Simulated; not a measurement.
# Au started in the widest void in zincblende ZnS, 65 atoms, charge +1

How high is the barrier for this jump? The start is relaxed, a band joins it to the far end, and PBEsol and HSE06 are the levels used.

Method: density functional theory, PAW datasets, plane waves.

## Step 1: The system as built

65 atoms (32 Zn, 32 S, 1 Au); a = 10.713 Å, b = 10.713 Å, c = 10.713 Å, α = 90.00°, β = 90.00°, γ = 90.00°. All atoms were shaken off their sites by about 0.02 Å along each axis. Defect site 1: (0.500, 0.500, 0.750).

Steps to follow: (2) PBEsol relaxation at the single k point (¼, ¼, ¼), on 1 × NVIDIA GB200 with 8 threads of Arm Neoverse-V2; (3) HSE06 single point at the single k point (¼, ¼, ¼), on 1 × NVIDIA GB200 with 8 threads of Arm Neoverse-V2; (4) PBEsol band at the single k point (¼, ¼, ¼), on 1 × NVIDIA GB200 with 8 threads of Arm Neoverse-V2; (5) HSE06 single point at the single k point (¼, ¼, ¼), on 1 × NVIDIA GB200 with 8 threads of Arm Neoverse-V2.

## Step 2: Relaxing the atoms with PBEsol

File in.yaml:

```yaml
crystal:
  lattice:
    - [10.712536, 0.000000, 0.000000]
    - [0.000000, 10.712536, 0.000000]
    - [0.000000, 0.000000, 10.712536]
  atoms:
    - { symbol: Zn, position: [0.002608, 0.002898, 0.998722] }
    - { symbol: Zn, position: [0.999283, 0.001503, 0.500305] }
    - { symbol: Zn, position: [0.996895, 0.502741, 0.000116] }
    - { symbol: Zn, position: [0.001222, 0.499187, 0.498081] }
    - { symbol: Zn, position: [0.499128, 0.998343, 0.999686] }
    - { symbol: Zn, position: [0.501042, 0.997301, 0.501372] }
    - { symbol: Zn, position: [0.503176, 0.499418, 0.000196] }
    - { symbol: Zn, position: [0.500043, 0.500796, 0.497364] }
    - { symbol: Zn, position: [0.251093, 0.253239, 0.001085] }
    - { symbol: Zn, position: [0.248966, 0.251126, 0.498658] }
    - { symbol: Zn, position: [0.249418, 0.747784, 0.000471] }
    - { symbol: Zn, position: [0.247703, 0.750677, 0.498622] }
    - { symbol: Zn, position: [0.752501, 0.248528, 0.996305] }
    - { symbol: Zn, position: [0.749137, 0.249020, 0.500432] }
    - { symbol: Zn, position: [0.748092, 0.748397, 0.005013] }
    - { symbol: Zn, position: [0.748389, 0.750226, 0.498270] }
    - { symbol: Zn, position: [0.249145, 0.999856, 0.248554] }
    - { symbol: Zn, position: [0.249798, 0.001987, 0.749827] }
    - { symbol: Zn, position: [0.252358, 0.500844, 0.252002] }
    - { symbol: Zn, position: [0.249206, 0.497906, 0.753281] }
    - { symbol: Zn, position: [0.750733, 0.999426, 0.250815] }
    - { symbol: Zn, position: [0.747514, 0.999065, 0.748306] }
    - { symbol: Zn, position: [0.749312, 0.501622, 0.248667] }
    - { symbol: Zn, position: [0.752155, 0.498690, 0.751103] }
    - { symbol: Zn, position: [0.999094, 0.251287, 0.250573] }
    - { symbol: Zn, position: [0.996652, 0.249914, 0.750382] }
    - { symbol: Zn, position: [0.001580, 0.749084, 0.250088] }
    - { symbol: Zn, position: [0.000790, 0.748702, 0.749092] }
    - { symbol: Zn, position: [0.501231, 0.248476, 0.247027] }
    - { symbol: Zn, position: [0.499358, 0.248992, 0.750374] }
    - { symbol: Zn, position: [0.497583, 0.745666, 0.249693] }
    - { symbol: Zn, position: [0.498228, 0.749859, 0.748090] }
    - { symbol: S, position: [0.122638, 0.126768, 0.123363] }
    - { symbol: S, position: [0.125786, 0.121256, 0.625729] }
    - { symbol: S, position: [0.126053, 0.623281, 0.126159] }
    - { symbol: S, position: [0.124478, 0.624002, 0.626924] }
    - { symbol: S, position: [0.624999, 0.123525, 0.126506] }
    - { symbol: S, position: [0.625683, 0.125055, 0.626300] }
    - { symbol: S, position: [0.625734, 0.625963, 0.122058] }
    - { symbol: S, position: [0.627082, 0.623754, 0.626098] }
    - { symbol: S, position: [0.373987, 0.375856, 0.126402] }
    - { symbol: S, position: [0.374229, 0.378259, 0.626194] }
    - { symbol: S, position: [0.373769, 0.872305, 0.123133] }
    - { symbol: S, position: [0.373189, 0.872220, 0.623605] }
    - { symbol: S, position: [0.874850, 0.374148, 0.126037] }
    - { symbol: S, position: [0.876431, 0.376322, 0.622930] }
    - { symbol: S, position: [0.876225, 0.875427, 0.126548] }
    - { symbol: S, position: [0.873635, 0.878785, 0.622938] }
    - { symbol: S, position: [0.375635, 0.122557, 0.376575] }
    - { symbol: S, position: [0.377512, 0.124751, 0.876370] }
    - { symbol: S, position: [0.375798, 0.622544, 0.375977] }
    - { symbol: S, position: [0.376636, 0.627550, 0.877282] }
    - { symbol: S, position: [0.876508, 0.127282, 0.375526] }
    - { symbol: S, position: [0.875240, 0.124419, 0.875410] }
    - { symbol: S, position: [0.874382, 0.624441, 0.377059] }
    - { symbol: S, position: [0.875757, 0.627288, 0.874150] }
    - { symbol: S, position: [0.125308, 0.371643, 0.373573] }
    - { symbol: S, position: [0.123180, 0.376458, 0.872815] }
    - { symbol: S, position: [0.125879, 0.876449, 0.374823] }
    - { symbol: S, position: [0.121721, 0.875835, 0.873081] }
    - { symbol: S, position: [0.626889, 0.377565, 0.375216] }
    - { symbol: S, position: [0.625372, 0.376245, 0.875502] }
    - { symbol: S, position: [0.621294, 0.871927, 0.375005] }
    - { symbol: S, position: [0.628555, 0.876432, 0.873243] }
    - { symbol: Au, position: [0.497669, 0.496350, 0.750060] }
  symmetry: { detect: false }
kpoints:
  mp_grid: { grid: [1, 1, 1], shift: [0.25, 0.25, 0.25] }
hamiltonian:
  xc: pbesol
total_charge: 1
scf:
  occupations: { method: fermi_dirac, width: 0.01 }
relax:
  f_tol: 0.03
  max_steps: 80
  escape_saddle: false
  adjacent_minimum: "off"
output:
  forces: true
  eigenvalues: true
  populations: true
  charged_corrections: { epsilon: 8.3 }
```

Command:

```
dft run in.yaml --threads 8 --pin off --max-ram 118750MiB --runs-dir r --events-out ev --progress --plain --backend cuda --devices 0, --max-vram 170GiB
```

From the report of the run (the log itself wasn't saved):

```tsv
item	value
plane waves	23871
k points	1
bands	362
electrons	594
SCF iterations of the last step	8
free energy (eV)	-146370.2236
E at zero smearing (eV)	-146370.2236
Fermi energy (eV)	7.733
largest force (eV/Å)	0.015 on atom 62
monopole term (eV)	0.230
```

Run time: 8.2 s. Hardware: 1 × NVIDIA GB200 with 8 threads of Arm Neoverse-V2, shared host; peak host memory 2 GiB.

Recorded steps of the relaxation:

```tsv
accepted step	energy change (eV)	largest force component (eV/Å)	SCF cycles
1	0.000	2.145	7
2	-1.376	0.518	6
3	-1.528	0.291	7
4	-1.550	0.416	8
5	-1.596	0.306	6
6	-1.668	0.875	6
7	-1.727	0.631	6
8	-1.924	0.451	6
9	-1.960	0.181	10
10	-1.978	0.073	6
11	-1.981	0.010	8
```

Largest shifts, less the median shift:

```tsv
atom	shift (Å)	dx	dy	dz
Au65	1.156	0.025	-1.156	0.002
Zn30	0.920	0.034	-0.919	0.023
S62	0.431	0.268	0.207	0.267
S42	0.422	-0.261	0.178	-0.281
S50	0.281	-0.167	-0.193	0.118
S38	0.279	0.126	-0.196	-0.154
Zn13	0.157	0.046	-0.099	0.113
Zn20	0.154	-0.096	0.118	-0.024
```

Neighbours of the placed atom Au65, before and after:

```tsv
atom	before (Å)	after (Å)	own shift (Å)
S42	2.260	2.277	0.437
S62	2.309	2.278	0.446
Zn30	2.650	2.413	0.890
Zn7	2.680	3.067	0.174
Zn20	2.662	3.067	0.179
Zn24	2.726	3.068	0.164
Zn8	2.708	3.069	0.140
S52	2.348	3.191	0.044
```

At the single k point (¼, ¼, ¼) the filled levels end at 6.262 eV and the empty ones begin at 9.204 eV, a spacing of 2.94 eV.

## Step 3: HSE06 on the final geometry

File in.yaml:

```yaml
crystal:
  lattice:
    - [10.712536, 0.000000, 0.000000]
    - [0.000000, 10.712536, 0.000000]
    - [0.000000, 0.000000, 10.712536]
  atoms:
    - { symbol: Zn, position: [0.001409, 0.003044, 0.001698] }
    - { symbol: Zn, position: [0.998805, 0.003175, 0.498080] }
    - { symbol: Zn, position: [0.999647, 0.502604, 0.000762] }
    - { symbol: Zn, position: [0.000446, 0.502585, 0.498966] }
    - { symbol: Zn, position: [0.501973, 0.993595, 0.007790] }
    - { symbol: Zn, position: [0.497539, 0.993587, 0.492328] }
    - { symbol: Zn, position: [0.498743, 0.511769, 0.009832] }
    - { symbol: Zn, position: [0.500931, 0.511663, 0.490234] }
    - { symbol: Zn, position: [0.248447, 0.258553, 0.001928] }
    - { symbol: Zn, position: [0.243457, 0.242311, 0.493453] }
    - { symbol: Zn, position: [0.247579, 0.752333, 0.002523] }
    - { symbol: Zn, position: [0.247647, 0.754033, 0.497564] }
    - { symbol: Zn, position: [0.756773, 0.242148, 0.006731] }
    - { symbol: Zn, position: [0.752048, 0.258573, 0.498348] }
    - { symbol: Zn, position: [0.752435, 0.754159, 0.002357] }
    - { symbol: Zn, position: [0.752362, 0.752255, 0.497725] }
    - { symbol: Zn, position: [0.248089, 0.003206, 0.248829] }
    - { symbol: Zn, position: [0.242276, 0.993546, 0.747536] }
    - { symbol: Zn, position: [0.248998, 0.502561, 0.250420] }
    - { symbol: Zn, position: [0.240232, 0.511783, 0.750935] }
    - { symbol: Zn, position: [0.751711, 0.003037, 0.251393] }
    - { symbol: Zn, position: [0.757757, 0.993610, 0.752015] }
    - { symbol: Zn, position: [0.750819, 0.502632, 0.249663] }
    - { symbol: Zn, position: [0.759794, 0.511691, 0.748681] }
    - { symbol: Zn, position: [0.999937, 0.252961, 0.249827] }
    - { symbol: Zn, position: [0.000172, 0.253104, 0.750181] }
    - { symbol: Zn, position: [0.999934, 0.752545, 0.249976] }
    - { symbol: Zn, position: [0.999951, 0.754830, 0.749793] }
    - { symbol: Zn, position: [0.500203, 0.253098, 0.250102] }
    - { symbol: Zn, position: [0.502515, 0.166014, 0.752434] }
    - { symbol: Zn, position: [0.499867, 0.754845, 0.249949] }
    - { symbol: Zn, position: [0.500046, 0.753439, 0.750122] }
    - { symbol: S, position: [0.125240, 0.129608, 0.124275] }
    - { symbol: S, position: [0.123006, 0.125253, 0.625845] }
    - { symbol: S, position: [0.123776, 0.626255, 0.125683] }
    - { symbol: S, position: [0.120118, 0.632778, 0.622106] }
    - { symbol: S, position: [0.623529, 0.125117, 0.126435] }
    - { symbol: S, position: [0.637376, 0.109645, 0.611849] }
    - { symbol: S, position: [0.627491, 0.632940, 0.129389] }
    - { symbol: S, position: [0.625708, 0.629925, 0.623739] }
    - { symbol: S, position: [0.375754, 0.378614, 0.125551] }
    - { symbol: S, position: [0.349826, 0.397688, 0.599875] }
    - { symbol: S, position: [0.371954, 0.875220, 0.127455] }
    - { symbol: S, position: [0.373964, 0.876160, 0.623966] }
    - { symbol: S, position: [0.875525, 0.376914, 0.125519] }
    - { symbol: S, position: [0.875608, 0.378598, 0.625717] }
    - { symbol: S, position: [0.876123, 0.879416, 0.126103] }
    - { symbol: S, position: [0.877379, 0.875209, 0.621953] }
    - { symbol: S, position: [0.375848, 0.125291, 0.373005] }
    - { symbol: S, position: [0.361889, 0.109578, 0.887295] }
    - { symbol: S, position: [0.372184, 0.632717, 0.370075] }
    - { symbol: S, position: [0.373666, 0.630027, 0.875837] }
    - { symbol: S, position: [0.874360, 0.129605, 0.375148] }
    - { symbol: S, position: [0.876466, 0.125133, 0.873522] }
    - { symbol: S, position: [0.875624, 0.626285, 0.373862] }
    - { symbol: S, position: [0.879394, 0.632881, 0.877404] }
    - { symbol: S, position: [0.123972, 0.376681, 0.373954] }
    - { symbol: S, position: [0.124383, 0.378573, 0.873965] }
    - { symbol: S, position: [0.123433, 0.879249, 0.373421] }
    - { symbol: S, position: [0.122194, 0.874932, 0.877385] }
    - { symbol: S, position: [0.623999, 0.378547, 0.374332] }
    - { symbol: S, position: [0.650299, 0.398419, 0.900336] }
    - { symbol: S, position: [0.627397, 0.874951, 0.372239] }
    - { symbol: S, position: [0.625545, 0.876437, 0.875573] }
    - { symbol: Au, position: [0.499966, 0.391281, 0.750174] }
  symmetry: { detect: false }
kpoints:
  mp_grid: { grid: [1, 1, 1], shift: [0.25, 0.25, 0.25] }
hamiltonian:
  xc: hse06
total_charge: 1
scf:
  occupations: { method: fermi_dirac, width: 0.01 }
output:
  forces: true
  eigenvalues: true
  populations: true
  charged_corrections: { epsilon: 8.3 }
  eigenstates: { kpoints: [[0.25, 0.25, 0.25]], e_range: [-6.0, 6.0], localisation: true }
```

Command:

```
dft run in.yaml --threads 8 --pin off --max-ram 118750MiB --runs-dir r --events-out ev --progress --plain --backend cuda --devices 0, --max-vram 170GiB
```

Only the run's report was kept, not its log:

```tsv
item	value
plane waves	23871
k points	1
bands	362
electrons	594
SCF iterations	21
outer exchange loops	3
free energy (eV)	-148305.3165
E at zero smearing (eV)	-148305.3165
Fermi energy (eV)	7.708
largest force (eV/Å)	0.141 on atom 62
monopole term (eV)	0.230
```

Wall time 23 s (1 × NVIDIA GB200 with 8 threads of Arm Neoverse-V2, shared host); peak host memory 4.1 GiB.

Spacing of the frontier levels at the single k point (¼, ¼, ¼): 4.17 eV (5.621 to 9.795 eV).

The states next to the gap (eigenstates.tsv), from the top filled level:

```tsv
level (eV)	spin	filling	atoms sharing it	main element	its share	largest atom
-0.45	both	2.00	39.3	S	0.77	–
-0.36	both	2.00	34.8	S	0.74	–
-0.33	both	2.00	32.2	S	0.73	–
-0.06	both	2.00	45.7	S	0.77	–
0.00	both	2.00	46.7	S	0.77	–
4.17	both	0.00	12.7	S	0.44	Zn30 (0.20)
4.43	both	0.00	36.6	Zn	0.54	Zn30 (0.11)
4.59	both	0.00	28.6	Zn	0.59	Zn30 (0.14)
```


(Continued in part 2 of 2.)
